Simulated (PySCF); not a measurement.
# C₄H₅Br: NMR shieldings, spin-spin couplings, relativistic core levels, part 2 of 2

PySCF 2.14.0. Atoms count from 0. The steps go on from the part before.

## Step 7: Spin-spin couplings: PBE0/pcJ-1 Br:dyall-v2z, non-relativistic

Job settings and geometry (Å):

```
{"job": {"kind": "hj", "xc": "PBE0", "basis": {"default": "pcJ-1", "Br": "dyall-v2z"}, "rel": "nr", "atoms": [4]}, "charge": 0, "multiplicity": 1}
C      2.352010    -0.100147     0.305790
C      1.227145    -0.173228    -0.136508
C     -0.140951    -0.249078    -0.632095
C     -1.128360     0.285030     0.395889
Br    -2.949074     0.190939    -0.266933
H      3.353378    -0.041803     0.690131
H     -0.234396     0.323838    -1.569497
H     -0.392721    -1.293332    -0.880575
H     -1.099599    -0.299814     1.323779
H     -0.932715     1.338173     0.633187
```

With the program's defaults for keys left out, this is: PBE0/pcJ-1 Br:dyall-v2z indirect spin-spin coupling, non-relativistic, Gaussian nuclei, gas phase.

The program printed:

```text
non-relativistic SCF
coarse grid: 40416 points
cycle   1  E = -2728.9947380430  dE = -2.096e+01  |g| = 2.223e+00  |ddm| = 2.884e+00
cycle   2  E = -2729.0088949129  dE = -1.416e-02  |g| = 8.755e-01  |ddm| = 6.316e-01
cycle   3  E = -2729.0318602513  dE = -2.297e-02  |g| = 4.052e-01  |ddm| = 4.449e-01
cycle   4  E = -2729.0410517857  dE = -9.192e-03  |g| = 1.304e-01  |ddm| = 2.367e-01
cycle   5  E = -2729.0451836834  dE = -4.132e-03  |g| = 2.490e-02  |ddm| = 9.384e-02
cycle   6  E = -2729.0453032178  dE = -1.195e-04  |g| = 3.137e-03  |ddm| = 2.150e-02
cycle   7  E = -2729.0453053382  dE = -2.120e-06  |g| = 8.180e-04  |ddm| = 3.700e-03
final grid: 84768 points
cycle   8  E = -2729.0453051885  dE =  1.444e-07  |g| = 1.170e-03  |ddm| = 2.143e-03
cycle   9  E = -2729.0453048281  dE =  3.604e-07  |g| = 1.727e-03  |ddm| = 2.754e-03
cycle  10  E = -2729.0453055119  dE = -6.837e-07  |g| = 9.977e-05  |ddm| = 1.613e-03
cycle  11  E = -2729.0453055139  dE = -2.030e-09  |g| = 3.439e-05  |ddm| = 7.903e-05
converged SCF energy = -2729.0453055139
two-component SCF
cycle   1  E = -2729.0453055139  dE = -2.729e+03  |FDS-SDF| = 3.439e-05
cycle   2  E = -2729.0453055132  dE =  6.648e-10  |FDS-SDF| = 6.299e-05
converged, E = -2729.0453055132

Indirect spin-spin couplings
  i        j     bonds      J/Hz   K/1e19 T2/J   anisotropy/Hz
  4  79Br   0  13C    4        0.96        1.27        -6.7
  4  79Br   1  13C    3        7.12        9.37        36.2
  4  79Br   2  13C    2        8.42       11.08        38.2
  4  79Br   3  13C    1      -76.16     -100.28       104.7
  4  79Br   5   1H    5        0.78        0.26        -1.4
  4  79Br   6   1H    3        3.53        1.17         7.7
  4  79Br   7   1H    3        3.39        1.12         7.5
  4  79Br   8   1H    2       20.69        6.85       -31.4
  4  79Br   9   1H    2       20.66        6.84       -31.4
```

Wall time 56 s (1 thread of Arm Neoverse V2, shared host); peak memory 0.84 GiB.

## Step 8: NMR shieldings: PBE0/pcJ-1 Br:dyall-v2z, spin-free

The job, as its differences from that of step 7:

```diff
@@ -1,2 +1,2 @@
-{"job": {"kind": "hj", "xc": "PBE0", "basis": {"default": "pcJ-1", "Br": "dyall-v2z"}, "rel": "nr", "atoms": [4]}, "charge": 0, "multiplicity": 1}
+{"job": {"kind": "hnmr", "xc": "PBE0", "basis": {"default": "pcJ-1", "Br": "dyall-v2z"}, "rel": "sf"}, "charge": 0, "multiplicity": 1}
 C      2.352010    -0.100147     0.305790
```

With the program's defaults for keys left out, this is: PBE0/pcJ-1 Br:dyall-v2z GIAO NMR shielding, spin-free X2C, Gaussian nuclei, gas phase.

The program printed:

```text
spin-free SCF
coarse grid: 40416 points
cycle   1  E = -2761.2245632465  dE =  3.540e-01  |g| = 3.771e-01  |ddm| = 2.822e+00
cycle   2  E = -2761.2298601386  dE = -5.297e-03  |g| = 2.885e-01  |ddm| = 6.627e-01
cycle   3  E = -2761.2478374962  dE = -1.798e-02  |g| = 1.226e-01  |ddm| = 3.542e-01
cycle   4  E = -2761.2504151697  dE = -2.578e-03  |g| = 6.514e-02  |ddm| = 1.213e-01
cycle   5  E = -2761.2514226582  dE = -1.007e-03  |g| = 1.558e-02  |ddm| = 4.927e-02
cycle   6  E = -2761.2514712588  dE = -4.860e-05  |g| = 3.429e-03  |ddm| = 1.183e-02
cycle   7  E = -2761.2514742951  dE = -3.036e-06  |g| = 5.828e-04  |ddm| = 4.140e-03
final grid: 84768 points
cycle   8  E = -2761.2516245569  dE = -1.990e-08  |g| = 9.850e-04  |ddm| = 1.758e-03
cycle   9  E = -2761.2516244223  dE =  1.346e-07  |g| = 1.204e-03  |ddm| = 1.884e-03
cycle  10  E = -2761.2516246937  dE = -2.714e-07  |g| = 1.355e-04  |ddm| = 1.139e-03
cycle  11  E = -2761.2516246960  dE = -2.282e-09  |g| = 8.022e-05  |ddm| = 1.555e-04
converged SCF energy = -2761.2516246960
check of the scalar solution
cycle   1  E = -2761.2516246960  dE = -2.761e+03  |FDS-SDF| = 8.022e-05
cycle   2  E = -2761.2516246944  dE =  1.584e-09  |FDS-SDF| = 1.153e-04
cycle   3  E = -2761.2516246975  dE = -3.072e-09  |FDS-SDF| = 1.982e-05
converged, E = -2761.2516246975

Field gradients (au) and densities at the nuclei (bohr^-3)
atom        Vxx        Vyy        Vzz        centre      nuclear mean
  0 C      0.0873     0.1342    -0.2216        126.006        126.004
  1 C      0.1178     0.1283    -0.2461        126.043        126.041
  2 C     -0.0084    -0.1207     0.1290        125.688        125.686
  3 C     -0.1431    -0.2673     0.4104        125.819        125.817
  4 Br    -3.9793    -4.1557     8.1351      40813.835      40754.082
  5 H     -0.1668    -0.1687     0.3355          0.451          0.451
  6 H     -0.1313    -0.1418     0.2730          0.469          0.469
  7 H     -0.1313    -0.1418     0.2731          0.469          0.469
  8 H     -0.1332    -0.1455     0.2787          0.474          0.474
  9 H     -0.1332    -0.1456     0.2788          0.474          0.474
without picture change
  4 Br                           8.4130                     66241.201

Core orbital energies (eV)
atom   shell        mean    spread
  4 Br 1s       -13364.655   0.000
  4 Br 2s        -1753.842   0.000
  4 Br 3s         -246.826   0.000
  4 Br 4s          -22.215   0.000
  4 Br 2p        -1545.599   0.106
  4 Br 3p         -180.446   0.360
  4 Br 3d          -70.535   0.395

Shielding tensors (ppm)
atom      isotropic    diamagn.    paramagn.     s11        s22        s33       span
  0 C       108.44      262.26     -153.82      35.74      38.17     251.39     215.66
  1 C       100.29      252.42     -152.13       1.01       3.15     296.71     295.69
  2 C       158.50      247.19      -88.68     135.14     154.75     185.63      50.49
  3 C       143.43      245.05     -101.62     113.04     142.87     174.39      61.36
  4 Br     2311.90     3135.71     -823.81    1795.75    2077.40    3062.55    1266.81
  5 H        29.36       31.30       -1.94      24.23      24.24      39.59      15.36
  6 H        28.96       28.39        0.57      23.14      30.43      33.30      10.17
  7 H        28.94       28.39        0.55      23.14      30.40      33.29      10.15
  8 H        28.14       28.15       -0.01      21.32      28.27      34.84      13.52
  9 H        28.15       28.15        0.00      21.31      28.28      34.85      13.53
```

Wall time 34 s (1 thread of Arm Neoverse V2, shared host); peak memory 1.1 GiB.

## Step 9: Spin-spin couplings: PBE0/pcJ-1 Br:dyall-v2z, spin-free

The job, as its differences from that of step 8:

```diff
@@ -1,2 +1,2 @@
-{"job": {"kind": "hnmr", "xc": "PBE0", "basis": {"default": "pcJ-1", "Br": "dyall-v2z"}, "rel": "sf"}, "charge": 0, "multiplicity": 1}
+{"job": {"kind": "hj", "xc": "PBE0", "basis": {"default": "pcJ-1", "Br": "dyall-v2z"}, "rel": "sf", "atoms": [4]}, "charge": 0, "multiplicity": 1}
 C      2.352010    -0.100147     0.305790
```

Level: PBE0/pcJ-1 Br:dyall-v2z indirect spin-spin coupling, X2C without spin-orbit coupling, Gaussian nuclei, gas phase.

The program printed:

```text
spin-free SCF
coarse grid: 40416 points
cycle   1  E = -2761.2245632465  dE =  3.540e-01  |g| = 3.771e-01  |ddm| = 2.822e+00
cycle   2  E = -2761.2298601386  dE = -5.297e-03  |g| = 2.885e-01  |ddm| = 6.627e-01
cycle   3  E = -2761.2478374962  dE = -1.798e-02  |g| = 1.226e-01  |ddm| = 3.542e-01
cycle   4  E = -2761.2504151697  dE = -2.578e-03  |g| = 6.514e-02  |ddm| = 1.213e-01
cycle   5  E = -2761.2514226582  dE = -1.007e-03  |g| = 1.558e-02  |ddm| = 4.927e-02
cycle   6  E = -2761.2514712588  dE = -4.860e-05  |g| = 3.429e-03  |ddm| = 1.183e-02
cycle   7  E = -2761.2514742951  dE = -3.036e-06  |g| = 5.828e-04  |ddm| = 4.140e-03
final grid: 84768 points
cycle   8  E = -2761.2516245569  dE = -1.990e-08  |g| = 9.850e-04  |ddm| = 1.758e-03
cycle   9  E = -2761.2516244223  dE =  1.346e-07  |g| = 1.204e-03  |ddm| = 1.884e-03
cycle  10  E = -2761.2516246937  dE = -2.714e-07  |g| = 1.355e-04  |ddm| = 1.139e-03
cycle  11  E = -2761.2516246960  dE = -2.282e-09  |g| = 8.022e-05  |ddm| = 1.555e-04
converged SCF energy = -2761.2516246960
two-component SCF
cycle   1  E = -2761.2516246954  dE = -2.761e+03  |FDS-SDF| = 8.022e-05
cycle   2  E = -2761.2516246938  dE =  1.550e-09  |FDS-SDF| = 1.153e-04
cycle   3  E = -2761.2516246969  dE = -3.072e-09  |FDS-SDF| = 1.982e-05
converged, E = -2761.2516246969

Indirect spin-spin couplings
  i        j     bonds      J/Hz   K/1e19 T2/J   anisotropy/Hz
  4  79Br   0  13C    4        0.78        1.03        -7.3
  4  79Br   1  13C    3        5.39        7.09        38.9
  4  79Br   2  13C    2        8.23       10.84        40.5
  4  79Br   3  13C    1      -91.96     -121.08       105.2
  4  79Br   5   1H    5        0.86        0.29        -1.5
  4  79Br   6   1H    3        3.27        1.08         8.9
  4  79Br   7   1H    3        3.14        1.04         8.6
  4  79Br   8   1H    2       23.67        7.84       -32.7
  4  79Br   9   1H    2       23.64        7.83       -32.7
```

Wall time 71 s (1 thread of Arm Neoverse V2, shared host); peak memory 0.91 GiB.

## Step 10: Shieldings side by side

```
                                              run     Br4     C3     C2     C0     C1    H6    H7     time
      step 3, PBE0/pcJ-1 Br:dyall-v2z, spin–orbit  2628.3  157.5  160.3  109.7  100.6  28.9  28.9  1.7 min
step 6, PBE0/pcJ-1 Br:dyall-v2z, non-relativistic  2313.9  145.0  158.6  108.3  100.2  29.0  29.0     30 s
       step 8, PBE0/pcJ-1 Br:dyall-v2z, spin-free  2311.9  143.4  158.5  108.4  100.3  29.0  28.9     34 s
```

## Step 11: Results

This closing draws on all 2 parts.

| quantity | value |
| --- | --- |
| point group | Cs |
| rotational constants (main isotopes) | 26.66, 1.03, 1.00 GHz |
| energy from spin-orbit coupling (step 3, PBE0/pcJ-1 Br:dyall-v2z, spin–orbit) | -0.0780 Eh |
| shieldings (step 3, PBE0/pcJ-1 Br:dyall-v2z, spin–orbit) | C0 109.7, C1 100.6, C2 160.3, C3 157.5, Br4 2628.3 ppm |
| surface potential, least and greatest | -0.67 V and 1.58 V |
| energy from spin-orbit coupling (step 4, PBE0/pcJ-1 Br:dyall-v2z, spin–orbit) | -0.0780 Eh |
| largest reduced coupling (step 4, PBE0/pcJ-1 Br:dyall-v2z, spin–orbit) | Br4–C3: J = -80.0 Hz, K = -105·10¹⁹ T²/J |
| Br4 3d5/2 binding energy (step 5, PBE0/pcJ-1 Br:dyall-v2z, spin–orbit) | 75.8 eV, 3d3/2 76.9 eV |
| energy from spin-orbit coupling (step 5, PBE0/pcJ-1 Br:dyall-v2z, spin–orbit) | -0.0780 Eh |
| shieldings (step 6, PBE0/pcJ-1 Br:dyall-v2z, non-relativistic) | C0 108.3, C1 100.2, C2 158.6, C3 145.0, Br4 2313.9 ppm |
| largest reduced coupling (step 7, PBE0/pcJ-1 Br:dyall-v2z, non-relativistic) | Br4–C3: J = -76.2 Hz, K = -100·10¹⁹ T²/J |
| shieldings (step 8, PBE0/pcJ-1 Br:dyall-v2z, spin-free) | C0 108.4, C1 100.3, C2 158.5, C3 143.4, Br4 2311.9 ppm |
| largest reduced coupling (step 9, PBE0/pcJ-1 Br:dyall-v2z, spin-free) | Br4–C3: J = -92.0 Hz, K = -121·10¹⁹ T²/J |

**Reading.** The optimisation took 5 steps and gained 0.149 eV; among the close pairs (by a distance rule), C3–Br4 changed most, from 1.993 to 1.940 Å. In step 3, Br4 has the widest tensor, 1099 ppm. Br4 moves most between the runs, by 316 ppm; the labels say what changes from run to run.
